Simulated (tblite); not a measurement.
# CH6AlFOSi (SMILES [CH3][AlH][SiH](O)F): GFN2-xTB

What is the vertical singlet–triplet gap of CH6AlFOSi at GFN2-xTB? The job is set up through an ASE script.

The results are computed with tblite 0.8.0.

8 further runs of the same task are left out: 1 that didn't finish, 7 set aside as unsound or not needed.

**1. Starting point**

The species is CH6AlFOSi (11 atoms), meant as a singlet with charge 0. As SMILES, `[CH3][AlH][SiH](O)F`. Geometry: a rough force-field guess. This is one conformer, not always the lowest.

Bond lengths: C1–Al2 1.922 Å, Al2–Si3 2.334 Å, Si3–O4 1.658 Å, Si3–F5 1.691 Å, C1–H6 1.150 Å, C1–H7 1.133 Å, C1–H8 1.088 Å, Al2–H9 1.555 Å, Si3–H10 1.496 Å, O4–H11 1.043 Å. Some angles: C1–Al2–Si3 119.1°, Al2–Si3–O4 113.0°, Al2–Si3–F5 109.8°, O4–Si3–F5 109.1°, C1–Al2–H9 121.1°, Si3–Al2–H9 119.7°, Al2–C1–H6 112.7°, Al2–C1–H7 111.5°, Al2–C1–H8 112.6°, Al2–Si3–H10 110.6°.

**2. A single-point energy at GFN2-xTB**

script.py reads:

```python
import json
import numpy as np
from ase.io.zmatrix import parse_zmatrix
from tblite.ase import TBLite
from ase.units import kJ, mol as mol_
from ase.units import Debye

atoms = parse_zmatrix("""
C
Al 1 1.922169
Si 2 2.334211 1 119.14466
O 3 1.657812 2 112.98491 1 60.05523
F 3 1.691069 4 109.14522 2 122.52151
H 1 1.149791 2 112.7219 3 119.68229
H 1 1.132994 6 105.13702 2 121.65354
H 1 1.088053 7 108.5858 6 -112.96234
H 2 1.555458 1 121.10829 8 58.86029
H 3 1.496398 4 106.8215 5 115.58026
H 4 1.043266 3 106.12604 10 177.98031
""")
start = atoms.get_positions()

atoms.calc = TBLite(method="GFN2-xTB", charge=0, multiplicity=1, spin_polarization=1.0)
print(f"Energy: {atoms.get_potential_energy() / (kJ / mol_):.6f} kJ/mol")
print(f"Dipole: {np.linalg.norm(atoms.get_dipole_moment()) / Debye:.4f} D")
print("Charges:", np.round(atoms.get_charges(), 4))
json.dump(dict(energy=atoms.get_potential_energy(), forces=atoms.get_forces().tolist(), dipole=atoms.get_dipole_moment().tolist(), charges=atoms.get_charges().tolist(),
               symbols=atoms.get_chemical_symbols(), start=start.tolist(), final=atoms.positions.tolist()), open("results.json", "w"))
```

Command:

```sh
$ python script.py
```

Output:

```text
------------------------------------------------------------
  cycle        total energy    energy error   density error
------------------------------------------------------------
      1     -16.56512702961  -1.6669011E+01   3.7005388E-01
      2     -16.79300505420  -2.2787802E-01   3.2491472E-01
      3     -16.84800619069  -5.5001136E-02   1.7266698E-01
      4     -16.84846391526  -4.5772458E-04   6.5386143E-02
      5     -16.85627032569  -7.8064104E-03   1.8403367E-02
      6     -16.85737574377  -1.1054181E-03   9.5904895E-03
      7     -16.85739995778  -2.4214012E-05   3.4356661E-03
      8     -16.85745902326  -5.9065483E-05   1.1422251E-03
      9     -16.85746198802  -2.9647513E-06   3.8477309E-04
     10     -16.85746211082  -1.2280816E-07   9.9302744E-05
     11     -16.85746212109  -1.0268046E-08   5.1916875E-05
     12     -16.85746212632  -5.2251039E-09   2.2771281E-05
     13     -16.85746212972  -3.3987000E-09   5.3907938E-06
------------------------------------------------------------

 total:                                   0.007 sec
Energy: -44259.260732 kJ/mol
Dipole: 2.8871 D
Charges: [-0.2317  0.2685  0.5341 -0.4829 -0.3297  0.0558  0.0658  0.0633 -0.17
 -0.0742  0.301 ]
```

Run time: 0.48 s. Hardware: 1 thread of Arm Neoverse V2, shared host.

**3. The triplet, same level**

calc.py reads:

```python
import json
import numpy as np
from ase.io.zmatrix import parse_zmatrix
from tblite.ase import TBLite
from ase.units import kJ, mol as mol_
from ase.units import Debye

mol = parse_zmatrix("""
C
Al 1 1.922169
Si 2 2.334211 1 119.14466
O 3 1.657812 2 112.98491 1 60.05523
F 3 1.691069 4 109.14522 2 122.52151
H 1 1.149791 2 112.7219 3 119.68229
H 1 1.132994 6 105.13702 2 121.65354
H 1 1.088053 7 108.5858 6 -112.96234
H 2 1.555458 1 121.10829 8 58.86029
H 3 1.496398 4 106.8215 5 115.58026
H 4 1.043266 3 106.12604 10 177.98031
""")
start = mol.get_positions()

mol.calc = TBLite(method="GFN2-xTB", charge=0, multiplicity=3, spin_polarization=1.0)
print(f"Energy: {mol.get_potential_energy() / (kJ / mol_):.6f} kJ/mol")
print(f"Dipole: {np.linalg.norm(mol.get_dipole_moment()) / Debye:.4f} D")
for a, q in zip(mol, mol.get_charges()):
    print(f"{a.symbol}{a.index + 1} {q:+.4f}")
json.dump(dict(energy=mol.get_potential_energy(), forces=mol.get_forces().tolist(), dipole=mol.get_dipole_moment().tolist(), charges=mol.get_charges().tolist(),
               symbols=mol.get_chemical_symbols(), start=start.tolist(), final=mol.positions.tolist()), open("results.json", "w"))
```

Command:

```sh
$ python calc.py
```

Output:

```text
------------------------------------------------------------
  cycle        total energy    energy error   density error
------------------------------------------------------------
      1     -16.36276054472  -1.6466645E+01   3.2703089E-01
      2     -16.46097885089  -9.8218306E-02   3.0688239E-01
      3     -16.68860616146  -2.2762731E-01   1.5163964E-01
      4     -16.72104502666  -3.2438865E-02   8.4414056E-02
      5     -16.71233159597   8.7134307E-03   9.9522108E-02
      6     -16.72575638219  -1.3424786E-02   6.1164133E-02
      7     -16.71628634973   9.4700325E-03   7.0339592E-02
      8     -16.72557855939  -9.2922097E-03   4.0574216E-02
      9     -16.72786560729  -2.2870479E-03   2.0358075E-02
     10     -16.72820109106  -3.3548377E-04   7.3917457E-03
     11     -16.72826791007  -6.6819010E-05   4.7799110E-03
     12     -16.72831504886  -4.7138799E-05   1.7474560E-03
     13     -16.72831231198   2.7368826E-06   1.7765711E-03
     14     -16.72831595943  -3.6474473E-06   8.1377302E-04
     15     -16.72831649755  -5.3812413E-07   4.7303108E-04
     16     -16.72831684843  -3.5087186E-07   1.3677353E-04
     17     -16.72831681427   3.4157683E-08   1.8546586E-04
     18     -16.72831687311  -5.8839539E-08   2.8816456E-05
     19     -16.72831687351  -4.0715520E-10   7.6290061E-06
------------------------------------------------------------

 total:                                   0.009 sec
Energy: -43920.189908 kJ/mol
Dipole: 2.3588 D
C1 -0.1889
Al2 +0.1171
Si3 +0.5213
O4 -0.4641
F5 -0.3083
H6 +0.0561
H7 +0.0533
H8 +0.0613
H9 -0.1326
H10 -0.0116
H11 +0.2964
```

Run time: 0.48 s. Hardware: 1 thread of Arm Neoverse V2, shared host.

**4. Results**

At GFN2-xTB:

| quantity | value |
| --- | --- |
| singlet: total energy | -16.85746 Eh |
| singlet: dipole moment | 2.89 D |
| singlet: largest force on an atom | 3.070 eV/Å |
| triplet: total energy | -16.72832 Eh |
| triplet: dipole moment | 2.36 D |
| triplet: largest force on an atom | 3.577 eV/Å |
| vertical energy of the triplet above the singlet | 3.514 eV |

At this shape the triplet lies 3.51 eV (339 kJ/mol) above the singlet. The largest force (singlet) is 3.07 eV/Å: the shape isn't a stationary point for this species at this level. Mulliken charges (triplet) run from -0.46 on O4 to +0.52 on Si3.
